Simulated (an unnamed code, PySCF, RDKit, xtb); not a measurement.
# NaSiHSO: a search for the lowest isomer, part 2 of 2

Task: start from the formula NaSiHSO, draw up candidate structures, narrow them down in stages, and characterise the one that lies lowest at 298.15 K.

xtb, the unnamed code and PySCF; isolated molecules.

## Step 12: Density, orbitals and dipole (PBE0/def2-TZVPD)

Contents of input.yaml:

```yaml
crystal:
  periodic: [false, false, false]
  atoms:
    - symbol: Na
      position_ang: [-2.135593, 0.309452, 1.633042]
    - symbol: O
      position_ang: [-2.176469, 0.770364, -0.487291]
    - symbol: S
      position_ang: [-0.377825, -1.576463, 0.538880]
    - symbol: Si
      position_ang: [-1.158521, -0.369473, -0.876572]
    - symbol: H
      position_ang: [-0.793915, -0.526465, -2.309511]
basis:
  gaussian: {orbitals: def2-TZVPD}
hamiltonian: {xc: {name: PBE0}}
output: {forces: true, orbitals: {seedname: orbitals}}
```

On the command line:

```sh
$ dft run input.yaml --threads 1 --pin off --max-ram 2610MiB --events-out events.jsonl --progress --plain --runs-dir runs
```

What it wrote, shortened:

```text
Warning: RAYON_NUM_THREADS=1 ignored (pool sized by the plan → 1); use --threads N
Functional definition: PBE0
  name "PBE0"
[...]
1176 factors; their error is unknown
[...]
mean field -25185.41320283 eV, -925.5468639178 hartree, gradient 1.2e-5 eV, S^2 0.000000; 0 other end points of the search recorded, 0 dependent functions left out
[...]
reference -25185.41324545 eV, -925.5468654839 hartree; 25, 25 occupied and 148, 148 virtual orbitals, 1176 factors
Total energy: -25185.41324545 eV, -925.5468654839 hartree
Atom 0 at    -2.135593     0.309452     1.633042 Å, force     0.034361    -0.047406     0.033318 eV/Å
Atom 1 at    -2.176469     0.770364    -0.487291 Å, force     0.651057    -0.706936    -0.363896 eV/Å
Atom 2 at    -0.377825    -1.576463     0.538880 Å, force    -0.190109     0.293510    -0.343505 eV/Å
Atom 3 at    -1.158521    -0.369473    -0.876572 Å, force    -0.477564     0.453736     0.601905 eV/Å
Atom 4 at    -0.793915    -0.526465    -2.309511 Å, force    -0.017745     0.007095     0.072178 eV/Å
Dipole moment:    -0.491429     0.413396     0.891416 e Å
```

Wall time 19 s (1 thread of Intel Xeon at 2.50GHz (Skylake/Cascade Lake), shared host).

## Step 13: Frequencies after a tight-binding relaxation (GFN2-xTB)

Contents of start.xyz:

```xyz
5
c461a
Na    -2.135593     0.309452     1.633042
O     -2.176469     0.770364    -0.487291
S     -0.377825    -1.576463     0.538880
Si    -1.158521    -0.369473    -0.876572
H     -0.793915    -0.526465    -2.309511
```

On the command line:

```sh
$ xtb start.xyz --gfn 2 --ohess tight
```

What it wrote, shortened:

```text
* xtb version 6.7.1
[...]
          :  # basis functions                  29          :
[...]
          :  # electrons                        18          :
[...]
          :  Hamiltonian                  GFN2-xTB          :
[...]
          :  net charge                          0          :
          :  unpaired electrons                  0          :
[...]
   *** convergence criteria satisfied after 14 iterations ***
[...]
   *** GEOMETRY OPTIMIZATION CONVERGED AFTER 11 ITERATIONS ***
[...]
   *** convergence criteria satisfied after 3 iterations ***
[...]
         ::                     SUMMARY                     ::
         :::::::::::::::::::::::::::::::::::::::::::::::::::::
         :: total energy              -9.902354074194 Eh    ::
         :: gradient norm              0.000048711487 Eh/a0 ::
         :: HOMO-LUMO gap              1.755844129502 eV    ::
         ::.................................................::
         :: SCC energy                -9.965097315598 Eh    ::
         :: -> isotropic ES            0.111561328877 Eh    ::
         :: -> anisotropic ES          0.003284601180 Eh    ::
         :: -> anisotropic XC         -0.005984998811 Eh    ::
         :: -> dispersion             -0.003033728535 Eh    ::
         :: repulsion energy           0.062743241404 Eh    ::
         :: add. restraining           0.000000000000 Eh    ::
         :: total charge              -0.000000000000 e     ::
         :::::::::::::::::::::::::::::::::::::::::::::::::::::
[...]
         9        2.0000           -0.3433429              -9.3428 (HOMO)
        10                         -0.2788171              -7.5870 (LUMO)
[...]
     #   Z          covCN         q      C6AA      α(0)
     1  11 Na       2.126     0.699    68.199    26.725
     2   8 O        1.426    -0.575    24.833     6.713
     3  16 S        1.555    -0.563   166.440    21.728
     4  14 Si       3.373     0.489   109.869    20.779
     5   1 H        0.923    -0.050     4.082     3.160
[...]
          | TOTAL ENERGY               -9.902354074201 Eh   |
          | TOTAL ENTHALPY             -9.881677862343 Eh   |
          | TOTAL FREE ENERGY          -9.918206700188 Eh   |
          | GRADIENT NORM               0.000048597955 Eh/α |
[...]
```

## Step 14: Electronic excitations (TD-PBE0/def2-SVPD)

An in-house driver calls PySCF's response routines at TD-PBE0/def2-SVPD; it has no typed input.

What it wrote:

```text
coarse grid: 6584 points
cycle   1  E = -924.8763674933  dE =  3.095e-01  |g| = 9.182e-01  |ddm| = 2.505e+00
cycle   2  E = -923.7284009466  dE =  1.148e+00  |g| = 2.354e+00  |ddm| = 2.811e+00
cycle   3  E = -925.0389855383  dE = -1.311e+00  |g| = 2.762e-01  |ddm| = 2.149e+00
cycle   4  E = -925.0567806755  dE = -1.780e-02  |g| = 1.641e-01  |ddm| = 6.101e-01
cycle   5  E = -925.0658158458  dE = -9.035e-03  |g| = 2.449e-02  |ddm| = 2.390e-01
cycle   6  E = -925.0660090941  dE = -1.932e-04  |g| = 7.296e-03  |ddm| = 4.405e-02
cycle   7  E = -925.0660264106  dE = -1.732e-05  |g| = 6.146e-04  |ddm| = 9.928e-03
cycle   8  E = -925.0660265139  dE = -1.033e-07  |g| = 1.492e-04  |ddm| = 1.092e-03
final grid: 51568 points
cycle   9  E = -925.1645679407  dE = -2.846e-07  |g| = 8.596e-03  |ddm| = 2.589e-02
cycle  10  E = -925.1645266187  dE =  4.132e-05  |g| = 1.664e-02  |ddm| = 2.214e-02
cycle  11  E = -925.1645830066  dE = -5.639e-05  |g| = 1.715e-03  |ddm| = 1.476e-02
cycle  12  E = -925.1645838711  dE = -8.645e-07  |g| = 2.846e-04  |ddm| = 2.462e-03
cycle  13  E = -925.1645838992  dE = -2.808e-08  |g| = 5.151e-05  |ddm| = 4.722e-04
cycle  14  E = -925.1645839001  dE = -9.397e-10  |g| = 1.074e-05  |ddm| = 8.581e-05
converged SCF energy = -925.1645839001

Static polarisability (au): isotropic 61.673, principal 49.090 63.450 72.478

Singlet excitations
state   eV       nm        f      main configurations
  1   4.5253    274.0   0.00044   H->L+1 0.94
  2   4.6464    266.8   0.00814   H-1->L 0.93
  3   4.6488    266.7   0.05758   H->L 0.92
  4   5.2293    237.1   0.06556   H-1->L+1 0.81
  5   5.4232    228.6   0.00001   H-2->L+1 0.98
  6   5.6759    218.4   0.08237   H-2->L 0.96
  7   5.8125    213.3   0.01636   H-1->L+2 0.88, H-1->L+5 0.09
  8   5.8746    211.1   0.03731   H->L+2 0.85

Triplet excitations (Tamm-Dancoff, eV): 3.9950 4.2921 4.4308
```

The roots found:

```
excited state  energy (eV)  strength
            1        4.525    0.0004
            2        4.646    0.0081
            3        4.649    0.0576
            4        5.229    0.0656
            5        5.423    0.0000
            6        5.676    0.0824
            7        5.812    0.0164
            8        5.875    0.0373
```

## Step 15: NMR shieldings (GIAO PBE0/pcSseg-1)

An in-house driver calls PySCF's response routines at GIAO PBE0/pcSseg-1; it has no typed input.

What it wrote:

```text
coarse grid: 6584 points
cycle   1  E = -925.2069219695  dE =  3.410e-01  |g| = 9.734e-01  |ddm| = 2.176e+00
cycle   2  E = -924.0626654070  dE =  1.144e+00  |g| = 2.385e+00  |ddm| = 3.177e+00
cycle   3  E = -925.3673799832  dE = -1.305e+00  |g| = 3.405e-01  |ddm| = 2.724e+00
cycle   4  E = -925.3965177339  dE = -2.914e-02  |g| = 1.764e-01  |ddm| = 6.313e-01
cycle   5  E = -925.4057074256  dE = -9.190e-03  |g| = 2.593e-02  |ddm| = 2.187e-01
cycle   6  E = -925.4058885456  dE = -1.811e-04  |g| = 8.962e-03  |ddm| = 4.167e-02
cycle   7  E = -925.4059116706  dE = -2.312e-05  |g| = 9.433e-04  |ddm| = 1.167e-02
cycle   8  E = -925.4059119035  dE = -2.329e-07  |g| = 1.643e-04  |ddm| = 1.233e-03
final grid: 51568 points
cycle   9  E = -925.4430086259  dE = -9.451e-07  |g| = 9.814e-03  |ddm| = 1.568e-02
cycle  10  E = -925.4429612277  dE =  4.740e-05  |g| = 1.860e-02  |ddm| = 2.001e-02
cycle  11  E = -925.4430247309  dE = -6.350e-05  |g| = 2.161e-03  |ddm| = 1.399e-02
cycle  12  E = -925.4430257934  dE = -1.063e-06  |g| = 4.165e-04  |ddm| = 2.561e-03
cycle  13  E = -925.4430258485  dE = -5.509e-08  |g| = 4.379e-05  |ddm| = 5.759e-04
cycle  14  E = -925.4430258490  dE = -5.034e-10  |g| = 1.169e-05  |ddm| = 5.634e-05
converged SCF energy = -925.4430258490

GIAO shielding tensors (ppm)
atom      isotropic    diamagn.    paramagn.     s11        s22        s33       span
  0 Na     564.362     628.449     -64.087    537.872    573.239    581.973     44.101
  1 O       16.161     395.305    -379.144   -190.447     83.427    155.503    345.950
  2 S      571.610    1059.280    -487.670    306.546    593.744    814.540    507.994
  3 Si     234.577     880.393    -645.816     80.138    274.936    348.657    268.520
  4 H       24.258      27.836      -3.578     19.802     21.131     31.841     12.040
```

Isotropic shieldings (absolute, not shifts):

```
atoms  shielding (ppm)
  Na1            564.4
   O2             16.2
   S3            571.6
  Si4            234.6
   H5            24.26
```

## Step 16: The cation at the same geometry (PBE0/def2-TZVPD)

Contents of input.yaml:

```yaml
crystal:
  periodic: [false, false, false]
  atoms:
    - {symbol: Na, position_ang: [-2.135593, 0.309452, 1.633042]}
    - {symbol: O, position_ang: [-2.176469, 0.770364, -0.487291]}
    - {symbol: S, position_ang: [-0.377825, -1.576463, 0.538880]}
    - {symbol: Si, position_ang: [-1.158521, -0.369473, -0.876572]}
    - {symbol: H, position_ang: [-0.793915, -0.526465, -2.309511]}
basis:
  gaussian:
    orbitals: def2-TZVPD
total_charge: 1
magnetization:
  spin_polarized: true
  initial_magnetization: 1
hamiltonian:
  xc: {name: PBE0}
```

On the command line:

```sh
$ dft run input.yaml --threads 1 --pin off --max-ram 2610MiB --events-out events.jsonl --progress --plain --runs-dir runs
```

What it wrote:

```text
Warning: RAYON_NUM_THREADS=1 ignored (pool sized by the plan → 1); use --threads N
Functional definition: PBE0
  name "PBE0"
  parameter a = 0.25
  parameter kappa = 0.804
  parameter beta = 0.06672455060314922
  exchange = (1 - a)*pbe_x(kappa = kappa, mu = beta*pi^2/3) + a*exact_x
  correlation = pbe_c(beta = beta)
1176 factors; their error is unknown
mean field evaluation 1: about -25159.1212 eV, gradient 6.9e1 eV
mean field evaluation 2: about -24964.5039 eV, gradient 1.5e2 eV
mean field evaluation 4: about -25174.8356 eV, gradient 1.8e1 eV
mean field evaluation 8: about -25176.4858 eV, gradient 2.3e-1 eV
mean field evaluation 16: about -25176.5535 eV, gradient 5.5e-3 eV
mean field evaluation 32: about -25176.5535 eV, gradient 1.5e-5 eV
mean field -25176.55349692 eV, -925.2212757308 hartree, gradient 8.2e-6 eV, S^2 0.760017; 4 other end points of the search recorded, 0 dependent functions left out
reference -25176.55353566 eV, -925.2212771544 hartree; 25, 24 occupied and 148, 149 virtual orbitals, 1176 factors
Total energy: -25176.55353566 eV, -925.2212771544 hartree
```

It took 86 s on 1 thread of Intel Xeon at 2.50GHz (Skylake/Cascade Lake), shared host; peak memory 0.71 GiB.

Difference from the parent: 8.86 eV.

## Step 17: The anion at the same geometry (PBE0/def2-TZVPD)

Contents of input.yaml:

```yaml
crystal:
  periodic: [false, false, false]
  atoms:
    - symbol: Na
      position_ang: [-2.135593, 0.309452, 1.633042]
    - symbol: O
      position_ang: [-2.176469, 0.770364, -0.487291]
    - symbol: S
      position_ang: [-0.377825, -1.576463, 0.538880]
    - symbol: Si
      position_ang: [-1.158521, -0.369473, -0.876572]
    - symbol: H
      position_ang: [-0.793915, -0.526465, -2.309511]
basis:
  gaussian: {orbitals: def2-TZVPD}
magnetization: {spin_polarized: true, initial_magnetization: 1}
total_charge: -1
hamiltonian: {xc: {name: PBE0}}
scf: {lower_state_search: off}
```

On the command line:

```sh
$ dft run input.yaml --threads 1 --pin off --max-ram 2610MiB --events-out events.jsonl --progress --plain --runs-dir runs
```

What it wrote, shortened:

```text
Warning: RAYON_NUM_THREADS=1 ignored (pool sized by the plan → 1); use --threads N
Functional definition: PBE0
  name "PBE0"
[...]
1176 factors; their error is unknown
[...]
mean field -25185.86227426 eV, -925.5633669886 hartree, gradient 9.2e-6 eV, S^2 0.750068; 0 other end points of the search recorded, 0 dependent functions left out
reference -25185.86233438 eV, -925.5633691979 hartree; 26, 25 occupied and 147, 148 virtual orbitals, 1176 factors
Total energy: -25185.86233438 eV, -925.5633691979 hartree
Checks for a lower state left out: stability, starts, cluster_reference, orbital_swaps, neighbouring_geometries, increment
```

It took 13 s on 1 thread of Intel Xeon at 2.50GHz (Skylake/Cascade Lake), shared host.

Parent less the species with the added electron: 0.45 eV.

## Step 18: The triplet at the same geometry (PBE0/def2-TZVPD)

Contents of input.yaml:

```yaml
crystal:
  periodic: [false, false, false]
  atoms:
    - {symbol: Na, position_ang: [-2.135593, 0.309452, 1.633042]}
    - {symbol: O, position_ang: [-2.176469, 0.770364, -0.487291]}
    - {symbol: S, position_ang: [-0.377825, -1.576463, 0.538880]}
    - {symbol: Si, position_ang: [-1.158521, -0.369473, -0.876572]}
    - {symbol: H, position_ang: [-0.793915, -0.526465, -2.309511]}
basis:
  gaussian:
    orbitals: def2-TZVPD
magnetization:
  spin_polarized: true
  initial_magnetization: 2
hamiltonian:
  xc: pbe0
```

On the command line:

```sh
$ dft run input.yaml --threads 1 --pin off --max-ram 2610MiB --events-out events.jsonl --progress --plain --runs-dir runs
```

What it wrote:

```text
Warning: RAYON_NUM_THREADS=1 ignored (pool sized by the plan → 1); use --threads N
Functional definition: PBE0
  name "PBE0"
  parameter a = 0.25
  parameter kappa = 0.804
  parameter beta = 0.06672455060314922
  exchange = (1 - a)*pbe_x(kappa = kappa, mu = beta*pi^2/3) + a*exact_x
  correlation = pbe_c(beta = beta)
1176 factors; their error is unknown
mean field evaluation 1: about -25172.1046 eV, gradient 4.8e1 eV
mean field evaluation 2: about -24999.7909 eV, gradient 1.4e2 eV
mean field evaluation 4: about -25180.3636 eV, gradient 1.1e1 eV
mean field evaluation 8: about -25181.0860 eV, gradient 5.1e-1 eV
mean field evaluation 16: about -25181.1582 eV, gradient 1.8e-2 eV
mean field evaluation 32: about -25181.4091 eV, gradient 3.6e-5 eV
mean field -25181.40905438 eV, -925.3997141763 hartree, gradient 7.2e-6 eV, S^2 2.014795; 7 other end points of the search recorded, 0 dependent functions left out
reference -25181.40912541 eV, -925.3997167866 hartree; 26, 24 occupied and 147, 149 virtual orbitals, 1176 factors
Total energy: -25181.40912541 eV, -925.3997167866 hartree
```

It took 85 s on 1 thread of Intel Xeon at 2.50GHz (Skylake/Cascade Lake), shared host; peak memory 0.72 GiB.

It lies 4.00 eV above the singlet.

## Step 19: Stability of the closed-shell solution (PBE0/def2-SVP)

Contents of run.py:

```python
from pyscf import gto, dft

system = gto.M(
    atom='''
Na    -2.135593     0.309452     1.633042
O     -2.176469     0.770364    -0.487291
S     -0.377825    -1.576463     0.538880
Si    -1.158521    -0.369473    -0.876572
H     -0.793915    -0.526465    -2.309511
''',
    basis='def2-svp',
    verbose=3,
    max_memory=1860,
)

myscf = dft.RKS(system, xc='pbe0')
myscf = myscf.density_fit(auxbasis='def2-universal-jkfit')
myscf.max_cycle = 100
myscf.grids.level = 3
myscf.kernel()
if not myscf.converged:
    myscf = myscf.newton().run(myscf.mo_coeff, myscf.mo_occ)

e_final = myscf.e_tot
print(f'total energy: {e_final:.8f} hartree')
mo_i, mo_e, stable_i, stable_e = myscf.stability(internal=True, external=True, return_status=True)
print('stable: internal', stable_i, 'external', stable_e)
```

On the command line:

```sh
$ OMP_NUM_THREADS=1 python run.py
```

What it wrote:

```text
converged SCF energy = -925.145266909411
total energy: -925.14526691 hartree
<class 'pyscf.df.df_jk.DFRKS'> wavefunction is stable in the internal stability analysis
<class 'pyscf.df.df_jk.DFRKS'> wavefunction is stable in the real -> complex stability analysis
<class 'pyscf.df.df_jk.DFRKS'> wavefunction is stable in the RHF/RKS -> UHF/UKS stability analysis
stable: internal True external True
```

## Step 20: Results

What follows sums up all 2 parts.

| quantity | value |
| --- | --- |
| lowest structure found | [O]1[Na][S][SiH]1 ‡, singlet, Cs |
| next finalist | [OH]1[Na][S][Si]1 ‡, singlet, 9.2 kcal/mol higher in G |
| share at equilibrium, among the finalists | 100.0 % |
| funnel | 56 starts, 26 minima at GFN2-xTB, 13 screening runs, 3 relaxed, 3 ranked |
| harmonic wavenumbers, lowest and highest (B3LYP-D3(BJ)/def2-SVP) | 169 and 2235 cm⁻¹ |
| rotational constants, same geometry | 0.1726, 0.1258, 0.07278 cm⁻¹ |
| dipole moment (PBE0/def2-TZVPD) | 5.28 D |
| HOMO energy (PBE0/def2-TZVPD) | -6.76 eV |
| LUMO energy (PBE0/def2-TZVPD) | -1.24 eV |
| HOMO–LUMO gap (PBE0/def2-TZVPD) | 5.52 eV |
| lowest excitation (TD-PBE0/def2-SVPD) | 4.53 eV (f = 0.000) |
| lowest triplet excitation, same level, Tamm-Dancoff | 4.00 eV |
| vertical ionisation energy | 8.86 eV |
| vertical electron affinity | 0.45 eV |
| vertical triplet less singlet | +4.00 eV |

What this shows: The lowest structure found is `[O]1[Na][S][SiH]1` ‡. Among the finalists first place is clear (9.2 kcal/mol); structures outside the list aren't covered. GFN2-xTB, r2SCAN-D4/def2-SVP, B3LYP-D3(BJ)/def2-SVP, HF/def2-TZVPP and MP2/def2-TZVPP already put its bonding pattern lowest among the structures in one piece; HF/STO-3G favours the singlet [OH]1[Na][S][Si]1 ‡. Lowest found is not proven lowest: the search is finite, and each finalist counts with one conformer. Bonds to the alkali or alkaline-earth atom are largely ionic, and its place along soft bends is ill-defined. The lowest isomer need not be the one that is made and kept in a bottle, which depends on barriers.

‡ marks the bonded skeleton alone, with all bonds drawn single: no Lewis structure was assigned that passes a check against the bond lengths.
